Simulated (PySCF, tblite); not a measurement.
# C4H8BNSi: geometry, infrared bands and NMR shifts

Aim: predict the infrared bands and NMR shifts of C4H8BNSi (`[BH3-][N+]#C[SiH2]CC#C`).

Computed with tblite 0.8.0 and PySCF 2.14.0, with density-fitted response routines of our own, on a single molecule in the gas phase. Atoms count from 0, in the outputs and in this text.

### 1 The starting structure

15 atoms, charge 0, multiplicity 1; geometry from: force field or distance geometry start.

Bonds of the start (Å): B0–N1 1.50, N1–C2 1.15, C2–Si3 1.84, Si3–C4 1.87, C4–C5 1.47, C5–C6 1.21, B0–H7 1.18, B0–H8 1.18, B0–H9 1.20, Si3–H10 1.47, Si3–H11 1.49, C4–H12 1.12, C4–H13 1.09, C6–H14 1.08.

### 2 Relaxing the molecule with GFN2-xTB

The job: settings as JSON, then the geometry in Å.

```
{"job": {"kind": "relax", "xc": "GFN2-xTB", "basis": "xTB"}, "charge": 0, "multiplicity": 1}
B      3.320100     0.481800     0.075300
N      1.935300    -0.044400     0.279800
C      0.885800    -0.482200     0.453200
Si    -0.811100    -1.152400     0.665800
C     -1.896800    -0.707100    -0.792600
C     -2.426300     0.636400    -0.517700
C     -2.853300     1.743200    -0.288700
H      4.080300    -0.421400    -0.020600
H      3.600600     1.158900     1.003300
H      3.345600     1.210700    -0.880300
H     -0.712500    -2.604900     0.839100
H     -1.394800    -0.521100     1.881500
H     -1.170300    -0.575700    -1.630800
H     -2.668600    -1.446500    -0.997500
H     -3.238400     2.732600    -0.091800
```

On the command line:

```
OMP_NUM_THREADS=1 python probes_run.py task.json out
```

One launch serves the whole session: the jobs run in the order shown.

What it wrote:

```text
step      E/eV     max force
  0    -500.92399    1.851
  1    -501.02020    2.494
  2    -501.05207    2.108
  3    -501.10889    0.647
  4    -501.12049    1.313
  5    -501.15025    0.648
  6    -501.16165    0.379
  7    -501.16687    0.172
  8    -501.17098    0.233
  9    -501.17751    0.331
 10    -501.18229    0.261
 11    -501.18551    0.106
 12    -501.18712    0.110
 13    -501.18814    0.107
 14    -501.18905    0.097
 15    -501.18994    0.100
 16    -501.19081    0.080
 17    -501.19159    0.087
 18    -501.19231    0.071
 19    -501.19298    0.063
 20    -501.19359    0.078
 21    -501.19413    0.079
 22    -501.19468    0.068
 23    -501.19529    0.073
 24    -501.19598    0.082
 25    -501.19660    0.067
 26    -501.19703    0.053
 27    -501.19738    0.055
 28    -501.19788    0.063
 29    -501.19866    0.095
 30    -501.19962    0.099
 31    -501.20042    0.079
 32    -501.20091    0.043
 33    -501.20118    0.042
 34    -501.20136    0.037
 35    -501.20149    0.025
 36    -501.20158    0.021
 37    -501.20166    0.029
 38    -501.20174    0.034
 39    -501.20181    0.026
 40    -501.20188    0.019
 41    -501.20195    0.026
 42    -501.20202    0.031
 43    -501.20210    0.033
 44    -501.20216    0.027
 45    -501.20222    0.028
 46    -501.20229    0.040
 47    -501.20239    0.047
 48    -501.20248    0.036
 49    -501.20253    0.020
 50    -501.20258    0.021
 51    -501.20264    0.035
 52    -501.20277    0.061
 53    -501.20296    0.076
 54    -501.20319    0.060
 55    -501.20338    0.037
 56    -501.20356    0.047
 57    -501.20382    0.066
 58    -501.20422    0.091
 59    -501.20468    0.082
 60    -501.20500    0.047
 61    -501.20515    0.035
 62    -501.20524    0.030
 63    -501.20536    0.044
 64    -501.20548    0.041
 65    -501.20555    0.025
 66    -501.20561    0.025
 67    -501.20567    0.024
 68    -501.20578    0.061
 69    -501.20597    0.069
 70    -501.20626    0.088
 71    -501.20651    0.057
 72    -501.20676    0.042
 73    -501.20702    0.076
 74    -501.20742    0.128
 75    -501.20802    0.164
 76    -501.20857    0.126
 77    -501.20890    0.071
 78    -501.20913    0.031
 79    -501.20933    0.048
 80    -501.20963    0.141
 81    -501.20999    0.056
 82    -501.21045    0.079
 83    -501.21064    0.064
 84    -501.21077    0.031
 85    -501.21086    0.031
 86    -501.21118    0.086
 87    -501.21143    0.105
 88    -501.21188    0.106
 89    -501.21221    0.059
 90    -501.21245    0.043
 91    -501.21264    0.061
 92    -501.21284    0.054
 93    -501.21301    0.085
 94    -501.21314    0.033
 95    -501.21330    0.022
 96    -501.21338    0.018
 97    -501.21341    0.015
 98    -501.21344    0.014
 99    -501.21347    0.016
100    -501.21350    0.017
101    -501.21354    0.013
102    -501.21357    0.015
103    -501.21360    0.016
104    -501.21363    0.023
105    -501.21367    0.016
106    -501.21371    0.040
107    -501.21373    0.061
108    -501.21376    0.013
109    -501.21377    0.012
110    -501.21379    0.012
111    -501.21381    0.011
112    -501.21384    0.012
113    -501.21386    0.016
114    -501.21388    0.020
115    -501.21391    0.017
116    -501.21395    0.014
117    -501.21401    0.018
118    -501.21408    0.026
119    -501.21415    0.039
120    -501.21420    0.037
121    -501.21425    0.037
122    -501.21430    0.019
123    -501.21435    0.021
124    -501.21441    0.026
125    -501.21450    0.053
126    -501.21457    0.026
127    -501.21461    0.017
128    -501.21464    0.012
129    -501.21467    0.017
130    -501.21470    0.021
131    -501.21472    0.014
132    -501.21473    0.010
133    -501.21474    0.006
```

Along the way: (not every step is listed)

```csv
step,energy from step 0 (eV),largest force (eV/Å)
0,0.0000,1.8508
1,-0.0962,2.4942
2,-0.1281,2.1078
3,-0.1849,0.6470
4,-0.1965,1.3126
5,-0.2263,0.6476
6,-0.2377,0.3794
7,-0.2429,0.1718
8,-0.2470,0.2329
20,-0.2696,0.0783
32,-0.2769,0.0431
44,-0.2782,0.0274
56,-0.2796,0.0468
68,-0.2818,0.0609
80,-0.2856,0.1412
92,-0.2889,0.0536
104,-0.2896,0.0231
116,-0.2900,0.0143
128,-0.2906,0.0122
129,-0.2907,0.0172
130,-0.2907,0.0213
131,-0.2907,0.0137
132,-0.2907,0.0099
133,-0.2908,0.0065
```

Distances of close pairs at the start and the end, largest changes first:

```csv
bond,before (Å),after (Å),change (Å)
B0–N1,1.495,1.443,-0.052
Si3–C4,1.872,1.913,+0.041
C6–H14,1.080,1.049,-0.031
Si3–H11,1.489,1.463,-0.026
C4–C5,1.470,1.444,-0.026
C4–H12,1.117,1.093,-0.024
C2–Si3,1.837,1.856,+0.019
C5–C6,1.208,1.197,-0.011
```

The final coordinates are the input of the step that follows.

### 3 Infrared spectrum with GFN2-xTB

The job: settings as JSON, then the geometry in Å.

```
{"job": {"kind": "ir", "xc": "GFN2-xTB", "basis": "xTB"}, "charge": 0, "multiplicity": 1}
B      3.108632     0.682393     0.101763
N      1.846006     0.012897     0.301566
C      0.834954    -0.523300     0.460731
Si    -0.792816    -1.381272     0.702532
C     -1.955899    -0.731928    -0.669883
C     -2.159605     0.693304    -0.561832
C     -2.314144     1.875131    -0.452103
H      3.922680    -0.180141    -0.031780
H      3.295576     1.335961     1.082400
H      2.981059     1.351278    -0.877874
H     -0.564106    -2.817309     0.523379
H     -1.281674    -1.030307     2.035606
H     -1.539829    -0.954863    -1.656060
H     -2.924039    -1.234517    -0.603416
H     -2.461208     2.910662    -0.376941
```

What it wrote:

```text
mode    cm-1     km/mol
  1      13.5      0.02
  2      29.1      1.23
  3      70.1      1.32
  4     114.0      0.65
  5     131.4      0.18
  6     189.1      2.64
  7     287.1      0.16
  8     292.5      0.29
  9     313.3      1.34
 10     367.1      6.11
 11     481.2     82.84
 12     513.9     85.03
 13     554.0      9.30
 14     624.9      3.88
 15     636.3     48.04
 16     664.6    268.80
 17     740.6     89.91
 18     756.0    213.91
 19     780.3    295.69
 20     835.7      7.20
 21     837.6      8.99
 22     972.1     12.31
 23    1010.1     20.23
 24    1098.9      6.01
 25    1111.5      9.92
 26    1149.6      1.85
 27    1149.8      1.52
 28    1204.5     25.23
 29    1427.0      2.60
 30    2252.6    382.40
 31    2273.4    695.09
 32    2282.0    358.29
 33    2291.9     75.17
 34    2407.3    152.20
 35    2411.0    150.79
 36    2428.5    231.81
 37    2946.9     30.15
 38    2961.4     21.80
 39    3400.8      5.53
```

The strongest bands and the atoms that carry them (share of the mass-weighted mode):

```csv
cm⁻¹,km/mol,atoms
665,268.8,"H14 30 %, H11 27 %, H10 26 %"
756,213.9,"H10 36 %, H11 27 %, Si3 17 %, C4 12 %"
780,295.7,"C4 22 %, H13 22 %, H12 19 %, H11 11 %"
2253,382.4,H10 93 %
2273,695.1,"H11 63 %, C2 19 %, N1 16 %"
2282,358.3,"C2 30 %, H11 29 %, N1 24 %"
2407,152.2,"H7 59 %, H8 30 %"
2428,231.8,"H9 40 %, H8 32 %, H7 26 %"
```

### 4 Shielding tensors: PBE0/pcSseg-1

Settings changed since step 3:

```diff
@@ -1,2 +1,2 @@
-{"job": {"kind": "ir", "xc": "GFN2-xTB", "basis": "xTB"}, "charge": 0, "multiplicity": 1}
+{"job": {"kind": "nmr", "xc": "PBE0", "basis": "pcSseg-1"}, "charge": 0, "multiplicity": 1}
 B      3.108632     0.682393     0.101763
```

Method: GIAO PBE0/pcSseg-1 NMR shielding, non-relativistic, gas phase.

What it wrote:

```text
coarse grid: 13080 points
cycle   1  E = -525.6462570842  dE =  8.069e-01  |g| = 5.392e-01  |ddm| = 3.573e+00
cycle   2  E = -525.4817685338  dE =  1.645e-01  |g| = 9.572e-01  |ddm| = 1.380e+00
cycle   3  E = -525.7254686088  dE = -2.437e-01  |g| = 2.437e-01  |ddm| = 8.553e-01
cycle   4  E = -525.7383214887  dE = -1.285e-02  |g| = 5.451e-02  |ddm| = 1.819e-01
cycle   5  E = -525.7388587070  dE = -5.372e-04  |g| = 1.923e-02  |ddm| = 4.565e-02
cycle   6  E = -525.7389606449  dE = -1.019e-04  |g| = 5.454e-03  |ddm| = 1.971e-02
cycle   7  E = -525.7389669862  dE = -6.341e-06  |g| = 2.558e-03  |ddm| = 5.169e-03
final grid: 121936 points
cycle   8  E = -525.7792638359  dE = -2.898e-05  |g| = 6.509e-03  |ddm| = 3.520e-02
cycle   9  E = -525.7792518433  dE =  1.199e-05  |g| = 9.630e-03  |ddm| = 1.233e-02
cycle  10  E = -525.7792735275  dE = -2.168e-05  |g| = 2.480e-03  |ddm| = 7.525e-03
cycle  11  E = -525.7792751136  dE = -1.586e-06  |g| = 2.519e-04  |ddm| = 1.920e-03
cycle  12  E = -525.7792751259  dE = -1.229e-08  |g| = 1.307e-04  |ddm| = 2.853e-04
cycle  13  E = -525.7792751288  dE = -2.923e-09  |g| = 7.912e-05  |ddm| = 1.170e-04
cycle  14  E = -525.7792751302  dE = -1.351e-09  |g| = 8.053e-06  |ddm| = 4.432e-05
cycle  15  E = -525.7792751302  dE = -1.683e-11  |g| = 2.361e-06  |ddm| = 1.138e-05
converged SCF energy = -525.7792751302

GIAO shielding tensors (ppm)
atom      isotropic    diamagn.    paramagn.     s11        s22        s33       span
  0 B      144.611     194.625     -50.014    132.081    132.287    169.464     37.383
  1 N      -17.743     328.244    -345.987   -193.567   -189.947    330.285    523.852
  2 C       69.949     269.266    -199.317    -20.555    -15.681    246.083    266.638
  3 Si     413.967     879.792    -465.825    384.633    405.592    451.675     67.041
  4 C      183.705     253.403     -69.698    175.329    178.922    196.864     21.535
  5 C      105.752     264.211    -158.459      9.110     13.923    294.223    285.113
  6 C      109.000     258.608    -149.608     33.609     37.586    255.804    222.195
  7 H       29.682      29.304       0.378     26.463     28.764     33.818      7.356
  8 H       29.643      30.142      -0.499     26.497     28.752     33.679      7.181
  9 H       29.626      31.232      -1.607     26.300     29.014     33.563      7.263
 10 H       27.080      27.602      -0.522     23.485     25.130     32.627      9.142
 11 H       27.105      28.079      -0.974     23.958     25.335     32.020      8.062
 12 H       29.462      29.831      -0.369     25.035     27.511     35.839     10.804
 13 H       29.773      25.313       4.459     24.174     28.050     37.093     12.919
 14 H       30.129      34.894      -4.765     24.748     25.116     40.525     15.777
```

Run time: 17 s. Hardware: 1 thread of Arm Neoverse V2, shared host; peak memory 0.87 GiB.

Shifts follow as δ = σ(reference) − σ, with reference shieldings (ppm) from runs at the same level and on the same kind of geometry: ¹H TMS 31.72, ¹³C TMS 186.9, ²⁹Si TMS 349.2, ¹⁵N NH3 267.7, ¹¹B BF3·OEt2 100.1. The references are single molecules in the gas phase, so shifts against H2O, NH3, PH3, H3PO4 or CFCl3 are not on the usual liquid scales and can be off by tens of ppm. Atoms listed in one row are averaged.

```csv
atoms,environment,σ (ppm),δ (ppm),δ scaled to CDCl3
C2,nitrilium-type carbon,69.9,117.0,112.3
C5,alkyne carbon,105.8,81.2,77.3
C6,terminal alkyne carbon,109.0,77.9,74.1
C4,propargylic sp3 CH2 bonded to Si,183.7,3.2,1.2
"H10, H11",hydrogen on a silicon bonded to 2 C,27.09,4.62,–
"H12, H13",hydrogen on a propargylic sp3 CH2 bonded to Si,29.62,2.10,2.08
"H7, H8, H9",hydrogen on a boron bonded to N,29.65,2.07,–
H14,hydrogen on a terminal alkyne carbon,30.13,1.59,1.60
B0,"boron bonded to N, 3 H",144.6,-44.5,–
N1,donor nitrogen of a Lewis adduct,-17.7,285.5,–
Si3,"silicon bonded to 2 C, 2 H",414.0,-64.8,–
```

The scaled column applies a straight-line fit of computed shieldings to shifts measured in CDCl3 (root-mean-square error 0.16 ppm for H, 1.9 ppm for C).

The run also stored atomic charges by several schemes (e):

```csv
atoms,Mulliken,IAO,Hirshfeld,ESP fit
B0,-0.12,-0.42,-0.10,-0.20
N1,-0.16,0.09,0.02,0.13
C2,-0.04,-0.12,0.04,-0.05
Si3,0.76,0.81,0.42,0.55
C4,-0.46,-0.55,-0.13,-0.40
C5,0.13,-0.04,-0.05,0.13
C6,-0.33,-0.24,-0.11,-0.52
```

Mayer bond orders: B0–N1 0.83, N1–C2 2.50, C2–Si3 0.81, Si3–C4 0.90, C4–C5 1.08, C5–C6 2.55.

### 5 Outcome

| quantity | value |
| --- | --- |
| strongest single infrared mode (GFN2-xTB) | 2273 cm⁻¹, 695 km/mol |
| zero-point energy (GFN2-xTB) | 62.9 kcal/mol |
| ¹³C shifts against TMS (PBE0/pcSseg-1) | 117.0, 81.2, 77.9, 3.2 ppm |
| ¹H shifts against TMS (PBE0/pcSseg-1, means over atoms taken as alike) | 4.62, 2.10, 2.07, 1.59 ppm |
| ¹¹B shifts against BF3·OEt2 (PBE0/pcSseg-1) | -44.5 ppm |
| ¹⁵N shifts against NH3 (PBE0/pcSseg-1) | 285.5 ppm |
| ²⁹Si shifts against TMS (PBE0/pcSseg-1) | -64.8 ppm |

What this shows: The optimisation took 133 steps and gained 0.291 eV; among the close pairs (by a distance rule), B0–N1 changed most, from 1.495 to 1.443 Å. No mode is imaginary among the 39: a minimum at this level. The strongest single mode, at 2273 cm⁻¹, moves mainly H11. Unscaled tight-binding wavenumbers are off by several per cent, some by more. Its intensities can rank the bands wrongly. At PBE0/pcSseg-1: The widest tensor belongs to N1: span 524 ppm, with a paramagnetic part of -346 ppm.
